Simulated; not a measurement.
# CrB2W: one candidate of a structure search

The task: take a trial cell of CrB2W to zero force and stress.

Computed with an electronic-structure code (DFT PBE, scalar-relativistic, plane waves, PAW, unless a step's input says otherwise).

## 1. The starting structure

Symmetry: P6/mmm, No. 191, hexagonal system. The conventional cell has a = 3.069 Å, b = 3.069 Å, c = 6.205 Å, α = 90.00°, β = 90.00°, γ = 120.00°. Cr (site symmetry 6/mmm) is surrounded by 6 Cr at 3.07 Å and 2 W at 3.10 Å. B (site symmetry -6m2) has 3 W at 1.77 Å and 3 B at 1.77 Å as nearest neighbours. Around W (site symmetry 6/mmm) lie 6 B at 1.77 Å.

Coordinates:

```
CELL_PARAMETERS angstrom
3.06893 0.00000 0.00000
-1.53446 2.65777 0.00000
0.00000 0.00000 6.20502
ATOMIC_POSITIONS crystal
Cr 0.00000 0.00000 0.50000
B 0.33333 0.66667 0.00000
B 0.66667 0.33333 0.00000
W 0.00000 0.00000 0.00000
```

The cell is invented: random cell by space group and Wyckoff sites (P6/mmm, No. 191). Its size is a rough estimate.

## 2. A first look at the guess

input.yaml

```yaml
crystal:
  lattice:
    - [3.06892654, 0.0, 0.0]
    - [-1.53446327, 2.65776835, 0.0]
    - [0.0, 0.0, 6.20502032]
  atoms:
    - { symbol: Cr, position: [0.0, 0.0, 0.5], spin: 3.0 }
    - { symbol: B, position: [0.33333333, 0.66666667, 0.0] }
    - { symbol: B, position: [0.66666667, 0.33333333, 0.0] }
    - { symbol: W, position: [0.0, 0.0, 0.0] }
basis:
  ecutwfc: 420
kpoints:
  mp_grid: { grid: [6, 6, 4] }
hamiltonian:
  xc: pbe
scf:
  occupations: { method: gaussian, width: 0.1 }
  lower_state_search: "off"
output:
  forces: true
  stress: true
  eigenvalues: true
  populations: true
magnetization:
  spin_polarized: true
```

Command:

```console
dft run input.yaml --threads 1 --pin off --max-ram 2560MiB --backend cpu --events-out ev --progress --plain --runs-dir out
```

Log, cut to the lines that bear on the results:

```text
[...]
SCF converged after 15 iterations
an eigenvalue changed by more than its tolerance at an iteration that met the thresholds in force, so the SCF went on 1 time: the last check found none over its tolerance
Magnetization: 4.2539 μB (19.1270 up, 14.8730 down)
Absolute magnetization: 4.6215 μB (∫|ρ↑−ρ↓|, with the PAW one-centre terms)
Spin contamination: 0.2118 ħ² per cell (⟨S²⟩ above its minimum at these occupations)
Per-site moments (μB) at R_I (Å): [(4.025121645845163, 1.265932198705419), (0.00021347600208903054, 0.7308862956983885), (0.00021347600208912262, 0.7308862956983885), (-0.0599725780962321, 0.7308862956983885)]
Free energy (F): -14058.199090 eV
[...]
E sigma→0 (E₀):  -14058.194071 eV
Entropy (-TS):   -0.010038 eV (-2.510 meV/atom)
Fermi energy:    13.671743 eV
[...]
--- Forces (eV/Å), atoms counted from 1 ---
  atom   1  Cr    -0.00000000    -0.00000000     0.00000000
  atom   2  B     -0.00000000     0.00000000     0.00000000
  atom   3  B     -0.00000000    -0.00000000     0.00000000
  atom   4  W     -0.00000000     0.00000000     0.00000000
[...]
--- Stress (GPa, compression-positive) ---
      168.059731       0.000000       0.000000
        0.000000     168.059731       0.000000
        0.000000       0.000000      -8.798273
  P = ⅓ Tr σ = 109.1071 GPa (1091.071 kbar)
--- Band table (eV; the first three rows and the last of 42) ---
  k-point 0 ↑: bands = ["-59.6236", "-58.9459", "-30.3033", "-30.3033", "-30.2584", "-24.9866", "-24.9866", "-23.6877", "-0.7546", "2.8433", "2.8433", "8.0770", "8.1154", "11.0498", "12.3577", "12.3577", "13.0098", "13.0098", "14.7151", "14.7151", "16.0492", "16.5753", "18.3834"]
[...]
--- Löwdin populations: 4 sites ---
  site symbol       q [e]    m [muB]
     0     Cr     13.7214     4.4355
     1      B      3.0588    -0.0067
     2      B      3.0588    -0.0067
     3      W     13.9534    -0.2156
  spilling = 0.006104 (of n_electrons = 34.000000)
```

Wall time 7 s (1 thread of Arm Neoverse V1, shared host); peak memory 0.34 GiB.

Per atom:

```tsv
atom	moment in the atom's sphere (μB)	Löwdin electrons
Cr1	4.03	13.72
B2	0.00	3.06
B3	0.00	3.06
W4	-0.06	13.95
```

The Löwdin counts miss 0.21 of the 34 electrons, which the atomic orbitals do not span, so they are no charges.

The probe gives pressure 109.1 GPa, largest force 0.00 eV/Å, gap on this mesh none (metal). A guess like this is first relaxed loosely on the coarse mesh.

## 3. Rough relaxation on the coarse mesh

Changes to input.yaml since step 2:

```diff
@@ -26 +26,6 @@
   spin_polarized: true
+relax:
+  adjacent_minimum: "off"
+  f_tol: 0.04
+  max_steps: 70
+  cell: { stress_tol: 0.4 }
```

Command:

```console
dft run input.yaml --threads 1 --pin off --max-ram 2560MiB --backend cpu --events-out ev --progress --plain --runs-dir out
```

Log:

```text
Warning: RAYON_NUM_THREADS=1 ignored (pool sized by the plan → 1); use --threads N
Engine: dft, aarch64-unknown-linux-gnu
Pseudopotentials: kind: paw
Pseudopotential: Cr, paw, valence charge 14, recommended cutoff 420 eV (normal), Cr.paw
Pseudopotential: B, paw, valence charge 3, recommended cutoff 420 eV (normal), B.paw
Pseudopotential: W, paw, valence charge 14, recommended cutoff 420 eV (normal), W.paw
Functional definition: PBE
  parameter kappa = 0.804
  parameter beta = 0.06672455060314922
  exchange = pbe_x(kappa = kappa, mu = beta*pi^2/3)
  correlation = pbe_c(beta = beta)
Crystal: 4 atoms, lattice volume = 50.611 Å³
Basis set: ecut = 420 eV, 993 PW (Γ), exchange–correlation on 48×48×90 points (8 copies of the dense FFT grid, shifted against one another)
Bands: 23, of which v1, the nominal top of the filled ones, is band 17 counted from 1 (16 counted from 0)
Symmetry: 24 space group operations
Space group: P6/mmm (ITA 191), of the structure as read, at distance tolerance 3.7e-5 Å
Magnetic group: BNS 191.233 (UNI 1463), of the structure as read, at distance tolerance 3.7e-5 Å
k-points: 21 of 144
Non-local potential: Cr, projectors of the file, l = 0: 3, l = 1: 2, l = 2: 3, l = 3: 1
Non-local potential: B, projectors of the file, l = 0: 2, l = 1: 2, l = 2: 1
Non-local potential: W, projectors of the file, l = 0: 3, l = 1: 2, l = 2: 2, l = 3: 1
PAW form: soft (Blöchl's): semilocal exchange-correlation on the pseudo side does not see the compensation charge
PAW one-centre angular grid: Cr, 590 points (default); XC on 64 Gauss nodes
PAW one-centre angular grid: B, 110 points (default); XC on 64 Gauss nodes
PAW one-centre angular grid: W, 590 points (default); XC on 64 Gauss nodes
Initial density: superposition of atomic densities (chi_scale 0.1, normalization cell)
Starting moments: Σ|m| = 3 μB on 1 of 4 sites
Initial wavefunctions: pseudopotential atomic-orbital guess
Functional: x = pbe(κ = 0.804, μ = 0.2195149727645171), c = pbe(β = 0.06672455060314922)
SCF iter   1: F=—  HF=-14078.888877 eV  |F-HF|=—  |Δ(HF+E_count)|=         —  Δρ=3.09e-1 (↑3.09e-1 ↓1.29e-1)  dr2=3.16e2  dr2_m=5.33e0  M=0.349 μB ∫|m|=0.494 μB  β_m=0.30  ethr=3.10e-3  ⟨swp⟩=5.8  Hψ=4328  notcnv=0
preconditioner: auto → Kerker (q_TF=auto, 2.553 Å⁻¹)  [metal: Δε(μ)=0.039 eV  Ē_g=10.349 eV  σ=0.100 eV  W_gap=0.21  n_scr=10 (ndim 8)  ℏωp=22.1 eV  f_vac=0.000  D(μ)=3.12/eV (n_scr^D=36)]
spin=Collinear: Kerker preconditioning applied to the charge; magnetization (m = ρ↑ − ρ↓) channel mixes plain (no charge-response kernel on spin).
SCF iter   2: F=—  HF=-14062.563387 eV  |F-HF|=—  |Δ(HF+E_count)|=    1.63e1  Δρ=1.88e-1 (↑1.88e-1 ↓6.37e-2)  dr2=2.88e1  dr2_m=2.17e0  M=3.762 μB ∫|m|=3.950 μB  β_m=0.30  ethr=3.10e-3  ⟨swp⟩=3.8  Hψ=2617  notcnv=0  defer=63
SCF iter   3: F=—  HF=-14059.629551 eV  |F-HF|=—  |Δ(HF+E_count)|=    2.93e0  Δρ=5.05e-2 (↑3.78e-2 ↓5.05e-2)  dr2=2.06e1  dr2_m=4.30e-2  M=3.503 μB ∫|m|=3.611 μB  β_m=0.30  ethr=3.10e-3  ⟨swp⟩=3.2  Hψ=2524  notcnv=0  defer=34
SCF iter   4: F=—  HF=-14058.309581 eV  |F-HF|=—  |Δ(HF+E_count)|=    1.32e0  Δρ=7.94e-2 (↑7.94e-2 ↓2.19e-2)  dr2=2.36e0  dr2_m=1.05e0  M=4.057 μB ∫|m|=4.456 μB  β_m=0.30  ethr=3.10e-3  ⟨swp⟩=2.8  Hψ=1902  notcnv=0  defer=37
SCF iter   5: F=—  HF=-14058.145043 eV  |F-HF|=—  |Δ(HF+E_count)|=   1.65e-1  Δρ=3.17e-2 (↑3.17e-2 ↓1.89e-2)  dr2=3.83e-1  dr2_m=2.78e-1  M=4.076 μB ∫|m|=4.357 μB  β_m=0.30  ethr=3.10e-3  ⟨swp⟩=2.6  Hψ=2106  notcnv=0  defer=43
SCF iter   6: F=—  HF=-14058.134415 eV  |F-HF|=—  |Δ(HF+E_count)|=   1.06e-2  Δρ=2.01e-2 (↑1.18e-2 ↓2.01e-2)  dr2=1.28e-1  dr2_m=1.11e-1  M=4.111 μB ∫|m|=4.388 μB  β_m=0.30  ethr=1.13e-3  ⟨swp⟩=2.2  Hψ=1239  notcnv=0  defer=46
Mixer restart at iter 6: flushing history
spin-set hold released at iteration 6 (the charge has settled, or the pull on large starting moments outlasts its swing): the magnetisation degrees of freedom join the quasi-Newton model from the next iteration; the mixer history was flushed
SCF iter   7: F=—  HF=-14058.156935 eV  |F-HF|=—  |Δ(HF+E_count)|=   2.25e-2  Δρ=1.64e-2 (↑1.64e-2 ↓1.38e-2)  dr2=1.22e-2  dr2_m=1.05e-1  M=4.182 μB ∫|m|=4.467 μB  β_m=0.65  ethr=3.76e-4  ⟨swp⟩=2.0  Hψ=1412  notcnv=0  defer=45
SCF iter   8: F=—  HF=-14058.189513 eV  |F-HF|=—  |Δ(HF+E_count)|=   3.26e-2  Δρ=7.18e-3 (↑4.58e-3 ↓7.18e-3)  dr2=2.30e-2  dr2_m=1.50e-2  M=4.210 μB ∫|m|=4.526 μB  β_m=0.82  ethr=3.60e-5  ⟨swp⟩=2.2  Hψ=1666  notcnv=0  defer=45
SCF iter   9: F=—  HF=-14058.198867 eV  |F-HF|=—  |Δ(HF+E_count)|=   9.35e-3  Δρ=1.18e-3 (↑1.18e-3 ↓7.77e-4)  dr2=1.36e-3  dr2_m=2.97e-4  M=4.251 μB ∫|m|=4.606 μB  β_m=0.91  ethr=3.60e-5  ⟨swp⟩=2.0  Hψ=1230  notcnv=0  defer=45
SCF iter  10: F=—  HF=-14058.199069 eV  |F-HF|=—  |Δ(HF+E_count)|=   2.02e-4  Δρ=3.55e-4 (↑1.95e-4 ↓3.55e-4)  dr2=5.56e-4  dr2_m=9.11e-6  M=4.250 μB ∫|m|=4.613 μB  β_m=0.93  ethr=4.01e-6  ⟨swp⟩=2.2  Hψ=1220  notcnv=0  defer=45
SCF iter  11: F=—  HF=-14058.199100 eV  |F-HF|=—  |Δ(HF+E_count)|=   3.10e-5  Δρ=4.84e-4 (↑4.84e-4 ↓1.64e-4)  dr2=4.13e-4  dr2_m=1.74e-5  M=4.250 μB ∫|m|=4.617 μB  β_m=0.87  ethr=1.63e-6  ⟨swp⟩=1.8  Hψ=1047  notcnv=0  defer=45
SCF iter  12: F=—  HF=-14058.199080 eV  |F-HF|=—  |Δ(HF+E_count)|=   2.05e-5  Δρ=1.00e-4 (↑1.00e-4 ↓4.90e-5)  dr2=2.07e-6  dr2_m=2.24e-6  M=4.254 μB ∫|m|=4.620 μB  β_m=0.83  ethr=1.21e-6  ⟨swp⟩=1.1  Hψ=922  notcnv=0  defer=45
SCF iter  13: F=—  HF=-14058.199090 eV  |F-HF|=—  |Δ(HF+E_count)|=   9.94e-6  Δρ=1.22e-5 (↑1.17e-5 ↓1.22e-5)  dr2=1.71e-7  dr2_m=3.90e-8  M=4.254 μB ∫|m|=4.621 μB  β_m=0.91  ethr=6.10e-9  ⟨swp⟩=2.2  Hψ=1585  notcnv=0  defer=47
iter 14 did not close the SCF: its close was put off until two iterations running show no level that it waits for move by more than its bar (scf_convergence_deferred on its scf_iter line)
SCF iter  14: F=-14058.199090 eV  HF=-14058.199090 eV  |F-HF|=8.10e-9  |Δ(HF+E_count)|=   1.12e-7  Δρ=9.80e-6 (↑9.80e-6 ↓5.49e-6)  dr2=2.85e-8  dr2_m=2.40e-8  M=4.254 μB ∫|m|=4.620 μB  β_m=0.96  ethr=2.94e-10  ⟨swp⟩=9.3  Hψ=4650  notcnv=0
iter 15 did not close the SCF: its close was put off until two iterations running show no level that it waits for move by more than its bar (scf_convergence_deferred on its scf_iter line)
SCF iter  15: F=-14058.199090 eV  HF=-14058.199090 eV  |F-HF|=1.44e-9  |Δ(HF+E_count)|=   6.59e-9  Δρ=2.24e-6 (↑2.24e-6 ↓1.05e-6)  dr2=3.11e-9  dr2_m=9.26e-10  M=4.254 μB ∫|m|=4.620 μB  β_m=0.98  ethr=8.37e-11  ⟨swp⟩=2.0  Hψ=2798  notcnv=0
SCF iter  16: F=-14058.199090 eV  HF=-14058.199090 eV  |F-HF|=1.40e-9  |Δ(HF+E_count)|=  1.13e-10  Δρ=9.36e-7 (↑9.36e-7 ↓4.46e-7)  dr2=1.61e-9  dr2_m=7.68e-11  M=4.254 μB ∫|m|=4.620 μB  ethr=9.13e-12  ⟨swp⟩=1.6  Hψ=2408  notcnv=0
SCF 1 converged in 16 iterations: F = -14058.199090 eV  dr2 = 1.61e-9
relax step   1: F+E_penalty+E_count = -14058.19908971 eV  Δ(F+E_penalty+E_count) = +0.000e0 eV  max|allowed force component| = 2.220e-16 eV/Å  Δτ_max = 0.0000 Å  P = +109.107 GPa  Ω = 50.611 Å³  (16 SCF iters, dr2 threshold 1.00e-7 eV, accepted)
[... from here on, the SCF cycles and remarks between the steps are left out ...]
relax step   2: F+E_penalty+E_count = -14062.41761413 eV  Δ(F+E_penalty+E_count) = -4.219e0 eV  max|allowed force component| = 5.181e-16 eV/Å  Δτ_max = 0.0000 Å  P = +65.733 GPa  Ω = 55.376 Å³  energy of the carried Pulay correction = -4.235e-3 eV  (14 SCF iters, dr2 threshold 4.00e-7 eV, accepted)
relax step   3: F+E_penalty+E_count = -14065.04584904 eV  Δ(F+E_penalty+E_count) = -2.628e0 eV  max|allowed force component| = 1.203e-16 eV/Å  Δτ_max = 0.0000 Å  P = +35.859 GPa  Ω = 59.949 Å³  energy of the carried Pulay correction = -7.908e-3 eV  (10 SCF iters, dr2 threshold 4.00e-7 eV, accepted)
relax step   4: F+E_penalty+E_count = -14066.61109263 eV  Δ(F+E_penalty+E_count) = -1.565e0 eV  max|allowed force component| = 5.551e-16 eV/Å  Δτ_max = 0.0000 Å  P = +16.540 GPa  Ω = 63.549 Å³  energy of the carried Pulay correction = -1.049e-2 eV  (12 SCF iters, dr2 threshold 4.00e-7 eV, accepted)
relax step   5: F+E_penalty+E_count = -14067.36717618 eV  Δ(F+E_penalty+E_count) = -7.561e-1 eV  max|allowed force component| = 7.401e-17 eV/Å  Δτ_max = 0.0000 Å  P = +5.650 GPa  Ω = 64.475 Å³  energy of the carried Pulay correction = -1.090e-2 eV  (11 SCF iters, dr2 threshold 4.00e-7 eV, accepted)
relax step   6: F+E_penalty+E_count = -14067.62580889 eV  Δ(F+E_penalty+E_count) = -2.586e-1 eV  max|allowed force component| = 5.181e-16 eV/Å  Δτ_max = 0.0000 Å  P = +1.584 GPa  Ω = 63.174 Å³  energy of the carried Pulay correction = -9.695e-3 eV  (10 SCF iters, dr2 threshold 4.00e-7 eV, accepted)
relax step   7: F+E_penalty+E_count = -14067.66446418 eV  Δ(F+E_penalty+E_count) = -3.866e-2 eV  max|allowed force component| = 8.882e-16 eV/Å  Δτ_max = 0.0000 Å  P = +1.553 GPa  Ω = 60.718 Å³  energy of the carried Pulay correction = -7.601e-3 eV  (10 SCF iters, dr2 threshold 4.00e-7 eV, accepted)
relax step   8: F+E_penalty+E_count = -14067.67145852 eV  Δ(F+E_penalty+E_count) = -6.994e-3 eV  max|allowed force component| = 6.661e-16 eV/Å  Δτ_max = 0.0000 Å  P = -0.383 GPa  Ω = 62.107 Å³  energy of the carried Pulay correction = -8.728e-3 eV  (10 SCF iters, dr2 threshold 4.00e-7 eV, accepted)
relax step   9: F+E_penalty+E_count = -14067.67187453 eV  Δ(F+E_penalty+E_count) = -4.160e-4 eV  max|allowed force component| = 5.459e-16 eV/Å  Δτ_max = 0.0000 Å  P = -0.055 GPa  Ω = 62.116 Å³  energy of the carried Pulay correction = -8.746e-3 eV  (6 SCF iters, dr2 threshold 4.00e-7 eV, accepted)
relax step  10: F+E_penalty+E_count = -14067.90692220 eV  Δ(F+E_penalty+E_count) = -2.350e-1 eV  max|allowed force component| = 5.181e-16 eV/Å  Δτ_max = 0.0000 Å  P = +4.398 GPa  Ω = 62.116 Å³  stress off target by 6.46e0 GPa  SCF on the basis re-selected at this cell (its energy is not comparable with the rows above)  (9 SCF iters)
relax step  11: F+E_penalty+E_count = -14067.94303559 eV  Δ(F+E_penalty+E_count) = -3.611e-2 eV  max|allowed force component| = 1.480e-16 eV/Å  Δτ_max = 0.0000 Å  P = +0.923 GPa  Ω = 63.364 Å³  energy of the carried Pulay correction = -8.823e-4 eV  (10 SCF iters, dr2 threshold 4.00e-7 eV, accepted)
relax step  12: F+E_penalty+E_count = -14067.94497002 eV  Δ(F+E_penalty+E_count) = -1.934e-3 eV  max|allowed force component| = 5.921e-16 eV/Å  Δτ_max = 0.0000 Å  P = +0.004 GPa  Ω = 63.638 Å³  energy of the carried Pulay correction = -1.100e-3 eV  (7 SCF iters, dr2 threshold 4.00e-7 eV, accepted)
relax step  13: F+E_penalty+E_count = -14067.94608211 eV  Δ(F+E_penalty+E_count) = -1.112e-3 eV  max|allowed force component| = 6.661e-16 eV/Å  Δτ_max = 0.0000 Å  P = +0.000 GPa  Ω = 63.638 Å³  stress off target by 2.97e-2 GPa  SCF on the basis re-selected at this cell (its energy is not comparable with the rows above)  (8 SCF iters)
basis re-selected at this cell: Δ(F+E_penalty+E_count) = -1.112e-3 eV, ΔP = -0.004 GPa vs the last step (what re-selecting the basis moved, of the pressure what is left beyond the Pulay correction that the steps carried, after the strain that the cell walked since its last selection, with what the two solves' SCF thresholds leave and, on support functions, any second-order correction that the steps lacked; it is no measure of the basis error at this ecutwfc). This SCF's stress stands 2.97e-2 GPa from its target on what of the cell is left free (relax.cell.stress_tol is 4.00e-1 GPa) and its largest allowed force component is 6.66e-16 eV/Å (relax.f_tol is 4.00e-2 eV/Å): within both
SCF converged after 8 iterations
Magnetization: 3.4842 μB (18.7421 up, 15.2579 down)
Absolute magnetization: 4.5272 μB (∫|ρ↑−ρ↓|, with the PAW one-centre terms)
Spin contamination: 0.4615 ħ² per cell (⟨S²⟩ above its minimum at these occupations)
Per-site moments (μB) at R_I (Å): [(3.3732192663286384, 1.0492945748120106), (-0.019802219976222772, 0.905119637441249), (-0.019802219976222675, 0.905119637441249), (-0.2619960261197568, 0.905119637441249)]
Free energy (F): -14067.946082 eV
Harris-Foulkes:  -14067.946082 eV  (|F-HF|=2.00e-10)
Internal energy: -14067.920370 eV  (E = F + TS)
E sigma→0 (E₀):  -14067.933226 eV
Entropy (-TS):   -0.025712 eV (-6.428 meV/atom)
Fermi energy:    10.378614 eV
--- Per-component energies (eV) ---
  E_band       = -474.659344
  E_kinetic    = 881.658326
  E_local      = -3169.276241  (includes V_loc(G=0)·N_el)
  E_nonlocal   = 114.162138
  E_hartree    = 1281.012097
  E_xc         = -464.013012
  E_vxc        = -484.097940  (∫ρ·V_xc dr)
  E_paw        = -9921.192315  (= ΣΔE_a)
  E_vpaw       = -379.130258  (= ΣTr[D̂ρ^β])
  E_aug_tail   = 0.000300  (compensation charges beyond the density's cutoff)
  E_ewald      = -2790.271663
  E_smearing   = -0.025712  (= −TS)
  E_closure    = 0.000000  (closes the sum)
  Σ components = -14067.946082   (vs F -14067.946082, Δ=0.00e0)
--- Forces (eV/Å), atoms counted from 1 ---
  atom   1  Cr     0.00000000     0.00000000     0.00000000
  atom   2  B     -0.00000000     0.00000000     0.00000000
  atom   3  B     -0.00000000    -0.00000000     0.00000000
  atom   4  W      0.00000000     0.00000000     0.00000000
  max |Σ_I F_I| component: 1.48e-16 eV/Å
--- Stress (GPa, compression-positive) ---
        0.015113       0.000000       0.000000
        0.000000       0.015113       0.000000
        0.000000       0.000000      -0.029652
  P = ⅓ Tr σ = 0.0002 GPa (0.002 kbar)
--- Band table (eV; the first three rows and the last of 42) ---
  k-point 0 ↑: bands = ["-62.4819", "-62.2391", "-33.6719", "-33.6322", "-33.6322", "-26.9110", "-26.9110", "-26.7429", "-0.7684", "4.8753", "4.8753", "6.4559", "7.2872", "8.0396", "8.5570", "8.5570", "9.2167", "9.2167", "10.8450", "12.4252", "12.4252", "14.3356", "14.3356"]
  k-point 1 ↑: bands = ["-62.4773", "-62.2439", "-33.6620", "-33.6321", "-33.6321", "-26.9113", "-26.9113", "-26.7634", "-0.7016", "4.8918", "4.8918", "5.7460", "7.7879", "8.8302", "8.8302", "8.9955", "9.1729", "9.1729", "10.8794", "11.7101", "11.7101", "14.2676", "14.6203"]
  k-point 2 ↑: bands = ["-62.4724", "-62.2489", "-33.6520", "-33.6321", "-33.6321", "-26.9117", "-26.9117", "-26.7839", "-0.6322", "4.9087", "4.9087", "5.2760", "8.8291", "9.1290", "9.1290", "9.2351", "9.2351", "9.3432", "10.9152", "10.9790", "10.9790", "12.7412", "14.7073"]
  k-point 20 ↓: bands = ["-62.6530", "-58.6638", "-30.4434", "-29.9322", "-29.9322", "-27.1828", "-27.1828", "-27.0900", "3.0772", "3.0772", "4.5990", "7.2740", "7.2740", "9.8637", "9.8637", "9.9420", "11.2203", "12.2053", "12.2053", "12.5364", "12.5364", "13.2398", "15.0165"]
--- Relaxed structure (11 steps of the walk, 11 accepted, 2 SCFs on fresh bases) ---
  F+E_penalty+E_count = -14067.94608211 eV   max|allowed force component| = 6.661e-16 eV/Å   (the final SCF, on the basis selected at the relaxed cell)
  cell:  # Å, volume = 63.6384 Å³
    - [3.8005168460037937, 4.261018656828576e-34, 0.0]
    - [-1.9002584230018968, 3.291344136149997, 0.0]
    - [0.0, 0.0, 5.087488847573386]
  atoms:
    - { symbol: Cr, position: [1.9409032813028407e-34, 6.416098953393879e-36, 0.49999999999999994] }
    - { symbol: B, position: [0.3333333333333333, 0.6666666666666666, 0.0] }
    - { symbol: B, position: [0.6666666666666666, 0.3333333333333333, 0.0] }
    - { symbol: W, position: [1.6314208611979581e-34, -5.548038506758263e-35, 0.0] }
--- Löwdin populations: 4 sites ---
  site symbol       q [e]    m [muB]
     0     Cr     13.4054     4.0308
     1      B      3.3385    -0.0187
     2      B      3.3385    -0.0187
     3      W     13.7968    -0.5350
  spilling = 0.003552 (of n_electrons = 34.000000)
```

Run time: 67 s. Hardware: 1 thread of Arm Neoverse V1, shared host; peak memory 0.37 GiB.

Relaxation path:

```
step  E - E(step 1) (eV/cell)  largest force component (eV/Å)  pressure (GPa)  volume (Å³)
   1                   0.0000                          0.0000          109.11        50.61
   2                  -4.2185                          0.0000           65.73        55.38
   3                  -6.8468                          0.0000           35.86        59.95
   4                  -8.4120                          0.0000           16.54        63.55
   5                  -9.1681                          0.0000            5.65        64.48
   6                  -9.4267                          0.0000            1.58        63.17
   7                  -9.4654                          0.0000            1.55        60.72
   8                  -9.4724                          0.0000           -0.38        62.11
   9                  -9.4728                          0.0000           -0.06        62.12
  10                  -9.7078                          0.0000            4.40        62.12
  11                  -9.7439                          0.0000            0.92        63.36
  12                  -9.7459                          0.0000            0.00        63.64
  13                  -9.7470                          0.0000            0.00        63.64
```

Step 1 is the start. Steps 10, 13 each repeat the geometry before them on a plane-wave basis chosen anew, so the energy can jump there without any move.

|  | before | after | change |
| --- | --- | --- | --- |
| a (Å) | 3.069 | 3.801 | +23.8 % |
| b (Å) | 3.069 | 3.801 | +23.8 % |
| c (Å) | 6.205 | 5.087 | -18.0 % |
| volume (Å³/atom) | 12.65 | 15.91 | +25.7 % |
| shortest distance (Å) | 1.772 | 2.194 | +23.8 % |
| space group (0.01 Å) | P6/mmm | P6/mmm | same |

The run keeps the 24 symmetry operations of the start, so it could not have lowered the symmetry.

By site:

```tsv
atom	moment in the atom's sphere (μB)	Löwdin electrons
Cr1	3.37	13.41
B2	-0.02	3.34
B3	-0.02	3.34
W4	-0.26	13.80
```

(Part 1 of 2 ends here.)
